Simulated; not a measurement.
# Zn2Si3N: a trial structure relaxed, part 3 of 3

The task: take a trial cell of Zn2Si3N to zero force and stress.

DFT PBE, scalar-relativistic, plane waves, PAW. Earlier steps stand in the parts before.

### Step 5. Final relaxation

The end of the coarse run is made exact in the group found at a tolerance of 0.06 Å and reduced to its primitive cell.

The input, input.yaml:

```yaml
crystal:
  lattice:
    - [4.6953451816, 0.0, 0.0]
    - [-2.3476725908, 4.0662882068, 0.0]
    - [0.0, 0.0, 5.0472776585]
  atoms:
    - { symbol: Zn, position: [0.3333333333, 0.6666666667, 0.5] }
    - { symbol: Zn, position: [0.6666666667, 0.3333333333, 0.5] }
    - { symbol: Si, position: [0.5, 0.0, 0.0] }
    - { symbol: Si, position: [0.0, 0.5, 0.0] }
    - { symbol: Si, position: [0.5, 0.5, 0.0] }
    - { symbol: "N", position: [0.0, 0.0, 0.5], spin: 1.16 }
basis:
  ecutwfc: 420
kpoints:
  mp_grid: { grid: [12, 12, 8] }
hamiltonian:
  xc: pbe
scf:
  occupations: { method: gaussian, width: 0.1 }
output:
  forces: true
  stress: true
  eigenvalues: true
  populations: true
magnetization:
  spin_polarized: true
relax:
  adjacent_minimum: "off"
  f_tol: 0.01
  max_steps: 80
  cell: { stress_tol: 0.05 }
```

Run with:

```sh
$ dft run input.yaml --threads 1 --pin off --max-ram 2560MiB --backend cpu --events-out ev --progress --plain --runs-dir out
```

Standard output:

```text
Warning: RAYON_NUM_THREADS=1 ignored (pool sized by the plan → 1); use --threads N
Engine: dft, x86_64-unknown-linux-gnu
Pseudopotentials: kind: paw
Pseudopotential: Zn, paw, valence charge 12, recommended cutoff 420 eV (normal), Zn.paw
Pseudopotential: Si, paw, valence charge 4, recommended cutoff 420 eV (normal), Si.paw
Pseudopotential: N, paw, valence charge 5, recommended cutoff 420 eV (normal), N.paw
Functional definition: PBE
  parameter kappa = 0.804
  parameter beta = 0.06672455060314922
  exchange = pbe_x(kappa = kappa, mu = beta*pi^2/3)
  correlation = pbe_c(beta = beta)
Crystal: 6 atoms, lattice volume = 96.366 Å³
Basis set: ecut = 420 eV, 1895 PW (Γ), exchange–correlation on 64×64×72 points (8 copies of the dense FFT grid, shifted against one another)
Bands: 28, of which v1, the nominal top of the filled ones, is band 21 counted from 1 (20 counted from 0)
Symmetry: 24 space group operations
Space group: P6/mmm (ITA 191), of the structure as read, at distance tolerance 4.6e-5 Å
Magnetic group: BNS 191.233 (UNI 1463), of the structure as read, at distance tolerance 4.6e-5 Å
k-points: 95 of 1152
Non-local potential: Zn, projectors of the file, l = 0: 2, l = 1: 2, l = 2: 3, l = 3: 1
Non-local potential: Si, projectors of the file, l = 0: 2, l = 1: 2, l = 2: 2
Non-local potential: N, projectors of the file, l = 0: 2, l = 1: 2, l = 2: 1
PAW form: soft (Blöchl's): semilocal exchange-correlation on the pseudo side does not see the compensation charge
PAW one-centre angular grid: Zn, 590 points (default); XC on 64 Gauss nodes
PAW one-centre angular grid: Si, 110 points (default); XC on 64 Gauss nodes
PAW one-centre angular grid: N, 110 points (default); XC on 64 Gauss nodes
Initial density: superposition of atomic densities (chi_scale 0.1, normalization cell, long waves kept (reshape's long-wave potential 0.06 eV rms))
Starting moments: Σ|m| = 1.16 μB on 1 of 6 sites
Initial wavefunctions: pseudopotential atomic-orbital guess
Functional: x = pbe(κ = 0.804, μ = 0.2195149727645171), c = pbe(β = 0.06672455060314922)
SCF iter   1: F=—  HF=-8925.052435 eV  |F-HF|=—  |Δ(HF+E_count)|=         —  Δρ=4.36e-2 (↑4.36e-2 ↓4.11e-2)  dr2=1.61e1  dr2_m=1.43e-2  M=1.176 μB ∫|m|=1.271 μB  β_m=0.30  ethr=3.10e-3  ⟨swp⟩=6.8  Hψ=27791  notcnv=0
preconditioner: auto → Kerker (q_TF=auto, 2.366 Å⁻¹)  [metal: Δε(μ)=0.002 eV  Ē_g=8.925 eV  σ=0.100 eV  W_gap=0.01  n_scr=20 (ndim 8)  ℏωp=24.2 eV  f_vac=0.000  D(μ)=3.31/eV (n_scr^D=22)]
spin=Collinear: Kerker preconditioning applied to the charge; magnetization (m = ρ↑ − ρ↓) channel mixes plain (no charge-response kernel on spin).
SCF iter   2: F=—  HF=-8923.603873 eV  |F-HF|=—  |Δ(HF+E_count)|=    1.45e0  Δρ=1.91e-2 (↑1.91e-2 ↓1.55e-2)  dr2=1.98e0  dr2_m=4.80e-2  M=1.146 μB ∫|m|=1.322 μB  β_m=1.00  ethr=3.10e-3  ⟨swp⟩=2.6  Hψ=11966  notcnv=0  defer=372
SCF iter   3: F=—  HF=-8923.391668 eV  |F-HF|=—  |Δ(HF+E_count)|=   2.12e-1  Δρ=1.19e-2 (↑1.19e-2 ↓1.18e-2)  dr2=1.17e0  dr2_m=1.27e-2  M=1.187 μB ∫|m|=1.398 μB  β_m=1.00  ethr=3.10e-3  ⟨swp⟩=1.8  Hψ=6765  notcnv=0  defer=373
SCF iter   4: F=—  HF=-8923.102258 eV  |F-HF|=—  |Δ(HF+E_count)|=   2.89e-1  Δρ=2.83e-3 (↑2.83e-3 ↓2.36e-3)  dr2=1.73e-2  dr2_m=1.68e-3  M=1.146 μB ∫|m|=1.384 μB  β_m=0.30  ethr=2.85e-3  ⟨swp⟩=2.5  Hψ=8568  notcnv=0  defer=366
SCF iter   5: F=—  HF=-8923.108315 eV  |F-HF|=—  |Δ(HF+E_count)|=   6.06e-3  Δρ=2.06e-3 (↑1.83e-3 ↓2.06e-3)  dr2=5.98e-3  dr2_m=1.39e-3  M=1.136 μB ∫|m|=1.374 μB  β_m=0.30  ethr=4.22e-5  ⟨swp⟩=2.1  Hψ=8528  notcnv=0  defer=366
Mixer restart at iter 5: flushing history
spin-set hold released at iteration 5 (site moments contracting): the magnetisation degrees of freedom join the quasi-Newton model from the next iteration; the mixer history was flushed
SCF iter   6: F=—  HF=-8923.111757 eV  |F-HF|=—  |Δ(HF+E_count)|=   3.44e-3  Δρ=1.69e-3 (↑1.40e-3 ↓1.69e-3)  dr2=3.67e-3  dr2_m=1.03e-3  M=1.134 μB ∫|m|=1.371 μB  β_m=0.65  ethr=1.46e-5  ⟨swp⟩=1.0  Hψ=4919  notcnv=0  defer=366
SCF iter   7: F=—  HF=-8923.117010 eV  |F-HF|=—  |Δ(HF+E_count)|=   5.25e-3  Δρ=6.24e-4 (↑4.76e-4 ↓6.24e-4)  dr2=5.22e-4  dr2_m=1.78e-4  M=1.128 μB ∫|m|=1.358 μB  β_m=0.82  ethr=8.96e-6  ⟨swp⟩=2.0  Hψ=8927  notcnv=0  defer=366
SCF iter   8: F=—  HF=-8923.117535 eV  |F-HF|=—  |Δ(HF+E_count)|=   5.25e-4  Δρ=6.92e-4 (↑3.01e-4 ↓6.92e-4)  dr2=1.25e-3  dr2_m=4.72e-5  M=1.119 μB ∫|m|=1.343 μB  β_m=0.64  ethr=1.27e-6  ⟨swp⟩=2.0  Hψ=8846  notcnv=0  defer=366
SCF iter   9: F=—  HF=-8923.117406 eV  |F-HF|=—  |Δ(HF+E_count)|=   1.29e-4  Δρ=1.56e-4 (↑1.56e-4 ↓1.14e-4)  dr2=2.06e-5  dr2_m=1.31e-5  M=1.121 μB ∫|m|=1.343 μB  β_m=0.82  ethr=1.27e-6  ⟨swp⟩=2.0  Hψ=8770  notcnv=0  defer=366
SCF iter  10: F=—  HF=-8923.117437 eV  |F-HF|=—  |Δ(HF+E_count)|=   3.14e-5  Δρ=9.83e-5 (↑6.57e-5 ↓9.83e-5)  dr2=1.04e-5  dr2_m=4.66e-6  M=1.120 μB ∫|m|=1.340 μB  β_m=0.91  ethr=5.03e-8  ⟨swp⟩=2.0  Hψ=8848  notcnv=0  defer=366
SCF iter  11: F=—  HF=-8923.117443 eV  |F-HF|=—  |Δ(HF+E_count)|=   5.64e-6  Δρ=5.24e-5 (↑3.38e-5 ↓5.24e-5)  dr2=3.51e-6  dr2_m=1.11e-6  M=1.119 μB ∫|m|=1.338 μB  β_m=0.80  ethr=2.54e-8  ⟨swp⟩=2.2  Hψ=8827  notcnv=0  defer=366
SCF iter  12: F=—  HF=-8923.117443 eV  |F-HF|=—  |Δ(HF+E_count)|=   1.35e-7  Δρ=3.22e-5 (↑1.64e-5 ↓3.22e-5)  dr2=2.17e-6  dr2_m=1.92e-7  M=1.118 μB ∫|m|=1.337 μB  β_m=0.73  ethr=8.56e-9  ⟨swp⟩=2.0  Hψ=8759  notcnv=0  defer=366
SCF iter  13: F=—  HF=-8923.117443 eV  |F-HF|=—  |Δ(HF+E_count)|=   1.85e-7  Δρ=1.04e-5 (↑4.64e-6 ↓1.04e-5)  dr2=2.75e-7  dr2_m=3.13e-8  M=1.118 μB ∫|m|=1.337 μB  β_m=0.87  ethr=5.29e-9  ⟨swp⟩=2.4  Hψ=8279  notcnv=0  defer=366
iter 14 did not close the SCF: its close was put off until two iterations running show no level that it waits for move by more than its bar (scf_convergence_deferred on its scf_iter line)
SCF iter  14: F=-8923.117443 eV  HF=-8923.117443 eV  |F-HF|=5.62e-10  |Δ(HF+E_count)|=   2.13e-8  Δρ=1.63e-6 (↑8.92e-7 ↓1.63e-6)  dr2=7.69e-9  dr2_m=5.64e-10  M=1.118 μB ∫|m|=1.337 μB  β_m=0.93  ethr=2.44e-10  ⟨swp⟩=10.7  Hψ=21598  notcnv=0
iter 15 did not close the SCF: its close was put off until two iterations running show no level that it waits for move by more than its bar (scf_convergence_deferred on its scf_iter line)
SCF iter  15: F=-8923.117443 eV  HF=-8923.117443 eV  |F-HF|=1.84e-10  |Δ(HF+E_count)|=   3.59e-9  Δρ=2.71e-7 (↑2.08e-7 ↓2.71e-7)  dr2=2.11e-10  dr2_m=8.93e-12  M=1.118 μB ∫|m|=1.337 μB  β_m=0.97  ethr=1.87e-11  ⟨swp⟩=1.0  Hψ=14866  notcnv=0
SCF iter  16: F=-8923.117443 eV  HF=-8923.117443 eV  |F-HF|=1.82e-12  |Δ(HF+E_count)|=  2.46e-10  Δρ=5.89e-8 (↑3.80e-8 ↓5.89e-8)  dr2=1.39e-11  dr2_m=4.06e-13  M=1.118 μB ∫|m|=1.337 μB  ethr=1.00e-12  ⟨swp⟩=1.0  Hψ=13734  notcnv=0
SCF 1 converged in 16 iterations: F = -8923.117443 eV  dr2 = 1.39e-11
relax step   1: F+E_penalty+E_count = -8923.11744306 eV  Δ(F+E_penalty+E_count) = +0.000e0 eV  max|allowed force component| = 2.930e-16 eV/Å  Δτ_max = 0.0000 Å  P = +0.569 GPa  Ω = 96.366 Å³  (16 SCF iters, dr2 threshold 1.00e-7 eV, accepted)
[... 19 lines left out ...]
relax step   2: F+E_penalty+E_count = -8923.13171835 eV  Δ(F+E_penalty+E_count) = -1.428e-2 eV  max|allowed force component| = 4.256e-16 eV/Å  Δτ_max = 0.0000 Å  P = +0.496 GPa  Ω = 95.991 Å³  energy of the carried Pulay correction = +3.202e-4 eV  (8 SCF iters, dr2 threshold 6.00e-7 eV, accepted)
[... 14 lines left out ...]
relax step   3: F+E_penalty+E_count = -8923.13790511 eV  Δ(F+E_penalty+E_count) = -6.187e-3 eV  max|allowed force component| = 4.071e-16 eV/Å  Δτ_max = 0.0000 Å  P = -0.289 GPa  Ω = 96.472 Å³  energy of the carried Pulay correction = -1.555e-4 eV  (8 SCF iters, dr2 threshold 6.00e-7 eV, accepted)
[... 15 lines left out ...]
relax step   4: F+E_penalty+E_count = -8923.13866002 eV  Δ(F+E_penalty+E_count) = -7.549e-4 eV  max|allowed force component| = 3.701e-16 eV/Å  Δτ_max = 0.0000 Å  P = +0.164 GPa  Ω = 95.846 Å³  energy of the carried Pulay correction = +4.203e-4 eV  (8 SCF iters, dr2 threshold 2.64e-7 eV, accepted)
[... 13 lines left out ...]
relax step   5: F+E_penalty+E_count = -8923.13859297 eV  Δ(F+E_penalty+E_count) = +6.705e-5 eV  max|allowed force component| = 3.670e-16 eV/Å  Δτ_max = 0.0000 Å  P = +0.002 GPa  Ω = 96.093 Å³  energy of the carried Pulay correction = +1.948e-4 eV  (7 SCF iters, dr2 threshold 1.17e-7 eV, accepted)
[... 13 lines left out ...]
relax step   6: F+E_penalty+E_count = -8923.13874492 eV  Δ(F+E_penalty+E_count) = -1.519e-4 eV  max|allowed force component| = 3.701e-16 eV/Å  Δτ_max = 0.0000 Å  P = +0.003 GPa  Ω = 96.093 Å³  stress off target by 2.08e-2 GPa  SCF on the basis re-selected at this cell (its energy is not comparable with the rows above)  (7 SCF iters)
basis re-selected at this cell: Δ(F+E_penalty+E_count) = -1.519e-4 eV, ΔP = +0.001 GPa vs the last step (what re-selecting the basis moved, of the pressure what is left beyond the Pulay correction that the steps carried, after the strain that the cell walked since its last selection, with what the two solves' SCF thresholds leave and, on support functions, any second-order correction that the steps lacked; it is no measure of the basis error at this ecutwfc). This SCF's stress stands 2.08e-2 GPa from its target on what of the cell is left free (relax.cell.stress_tol is 5.00e-2 GPa) and its largest allowed force component is 3.70e-16 eV/Å (relax.f_tol is 1.00e-2 eV/Å): within both
SCF converged after 7 iterations
Magnetization: 1.1631 μB (21.0816 up, 19.9184 down)
Absolute magnetization: 1.4061 μB (∫|ρ↑−ρ↓|, with the PAW one-centre terms)
Spin contamination: 0.1215 ħ² per cell (⟨S²⟩ above its minimum at these occupations)
Per-site moments (μB) at R_I (Å): [(-0.02031865075397761, 1.1308023218107708), (-0.020318650753977957, 1.1308023218107708), (0.00700253263525016, 0.9793035373465538), (0.00700253263525036, 0.9793035373465535), (0.007002532635250453, 0.9793035373465535), (1.1397456635518968, 1.1308023218107708)]
Free energy (F): -8923.138745 eV
Harris-Foulkes:  -8923.138745 eV  (|F-HF|=6.91e-11)
Internal energy: -8923.128319 eV  (E = F + TS)
E sigma→0 (E₀):  -8923.133532 eV
Entropy (-TS):   -0.010426 eV (-1.738 meV/atom)
Fermi energy:    7.816406 eV
--- Per-component energies (eV) ---
  E_band       = 70.783814
  E_kinetic    = 502.521733
  E_local      = -4243.577006  (includes V_loc(G=0)·N_el)
  E_nonlocal   = 1351.203584
  E_hartree    = 1795.939265
  E_xc         = -497.372319
  E_vxc        = -316.643931  (∫ρ·V_xc dr)
  E_paw        = -5316.859511  (= ΣΔE_a)
  E_vpaw       = -814.598194  (= ΣTr[D̂ρ^β])
  E_aug_tail   = -0.000604  (compensation charges beyond the density's cutoff)
  E_ewald      = -2514.983462
  E_smearing   = -0.010426  (= −TS)
  E_closure    = -0.000000  (closes the sum)
  Σ components = -8923.138745   (vs F -8923.138745, Δ=0.00e0)
--- Forces (eV/Å), atoms counted from 1 ---
  atom   1  Zn    -0.00000000    -0.00000000     0.00000000
  atom   2  Zn     0.00000000     0.00000000    -0.00000000
  atom   3  Si     0.00000000     0.00000000     0.00000000
  atom   4  Si    -0.00000000     0.00000000     0.00000000
  atom   5  Si     0.00000000     0.00000000     0.00000000
  atom   6  N      0.00000000    -0.00000000     0.00000000
  max |Σ_I F_I| component: 1.85e-17 eV/Å
--- Stress (GPa, compression-positive) ---
        0.015147       0.000000       0.000000
        0.000000       0.015147      -0.000000
        0.000000      -0.000000      -0.020779
  P = ⅓ Tr σ = 0.0032 GPa (0.032 kbar)
--- Band table (eV; the first three rows and the last of 190) ---
  k-point 0 ↑: bands = ["-5.8752", "-3.9939", "0.1762", "0.5569", "0.5569", "0.6643", "0.6643", "0.7239", "0.7333", "0.7333", "0.8877", "0.8877", "2.2771", "2.6802", "3.8635", "3.8635", "4.6388", "4.8655", "4.8655", "6.6132", "6.9699", "6.9699", "9.9801", "10.7740", "10.7740", "11.1169", "11.5583", "11.6159"]
[... 3 lines left out ...]
--- Relaxed structure (5 steps of the walk, 5 accepted, 1 SCFs on fresh bases) ---
  F+E_penalty+E_count = -8923.13874492 eV   max|allowed force component| = 3.701e-16 eV/Å   (the final SCF, on the basis selected at the relaxed cell)
  cell:  # Å, volume = 96.0926 Å³
    - [4.748138362892381, 7.36371806955178e-33, 2.629899310554207e-34]
    - [-2.3740691814461905, 4.112008442948259, -1.0264695424572369e-18]
    - [2.827019424745591e-34, -1.2741046687516245e-18, 4.9216707566339375]
  atoms:
    - { symbol: Zn, position: [0.3333333333333333, 0.6666666666666667, 0.5] }
    - { symbol: Zn, position: [0.6666666666666667, 0.3333333333333333, 0.5] }
    - { symbol: Si, position: [0.5, -1.983339899181861e-34, 0.0] }
    - { symbol: Si, position: [-1.6155657146777973e-38, 0.5, 1.2037062152420224e-35] }
    - { symbol: Si, position: [0.5, 0.5, 2.407412430484045e-35] }
    - { symbol: N, position: [-8.425943506694157e-35, -2.407412430484045e-35, 0.5] }
--- Löwdin populations: 6 sites ---
  site symbol       q [e]    m [muB]
     0     Zn     10.9491    -0.0232
     1     Zn     10.9491    -0.0232
     2     Si      4.1993    -0.0087
     3     Si      4.1993    -0.0087
     4     Si      4.1993    -0.0087
     5      N      5.8106     1.2788
  spilling = 0.016908 (of n_electrons = 41.000000)
```

Run time: 4.6 min. Hardware: 1 thread of AMD EPYC 7R43 (Zen 3), shared host; peak memory 0.69 GiB.

The steps of the relaxation:

```csv
step,energy from step 1 (eV/cell),largest force component (eV/Å),pressure (GPa),volume (Å³)
1,0.0000,0.0000,0.57,96.37
2,-0.0143,0.0000,0.50,95.99
3,-0.0205,0.0000,-0.29,96.47
4,-0.0212,0.0000,0.16,95.85
5,-0.0212,0.0000,0.00,96.09
6,-0.0213,0.0000,0.00,96.09
```

Step 1 is the start. Step 6 repeats the geometry before it on a plane-wave basis chosen anew for that cell, so its energy need not be comparable with the rows above.

|  | before | after | change |
| --- | --- | --- | --- |
| a (Å) | 4.695 | 4.748 | +1.1 % |
| b (Å) | 4.695 | 4.748 | +1.1 % |
| c (Å) | 5.047 | 4.922 | -2.5 % |
| volume (Å³/atom) | 16.06 | 16.02 | -0.3 % |
| shortest distance (Å) | 2.348 | 2.374 | +1.1 % |
| space group (0.01 Å) | P6/mmm | P6/mmm | same |

The run keeps the 24 symmetry operations of the start, so it could not have lowered the symmetry.

By site:

```
atom  moment in the atom's sphere (μB)  Löwdin electrons
 Zn1                             -0.02             10.95
 Zn2                             -0.02             10.95
 Si3                              0.01              4.20
 Si4                              0.01              4.20
 Si5                              0.01              4.20
  N6                              1.14              5.81
```

The Löwdin counts miss 0.69 of the 41 electrons, which the atomic orbitals do not span, so they are no charges.

### Step 6. Summary of results

The summary covers parts 1 to 3. Changes of volume or cell count from the first structure of part 1.

```
                                                              quantity                                                                       value
                                symmetry at the end (tolerance 0.05 Å)                                                space group P6/mmm (No. 191)
                                                     conventional cell  a = 4.748 Å, b = 4.748 Å, c = 4.922 Å, α = 90.00°, β = 90.00°, γ = 120.00°
                                                                volume                                                               16.02 Å³/atom
energy over the elements (uncorrected; H, N, O, F and Cl as molecules)                                                               +1.06 eV/atom
                                                       gap on the mesh                                                                none (metal)
                                                          total moment                                                                1.16 μB/cell
```

In words: The space group P6/mmm (No. 191) is kept, and the volume per atom grows by 4.2 % from the first guess. The formation energy is positive, so the separate elements lie lower. No finished test with a distortion of lower symmetry is shown, so the end may be a saddle point. Other magnetic orders were not searched.
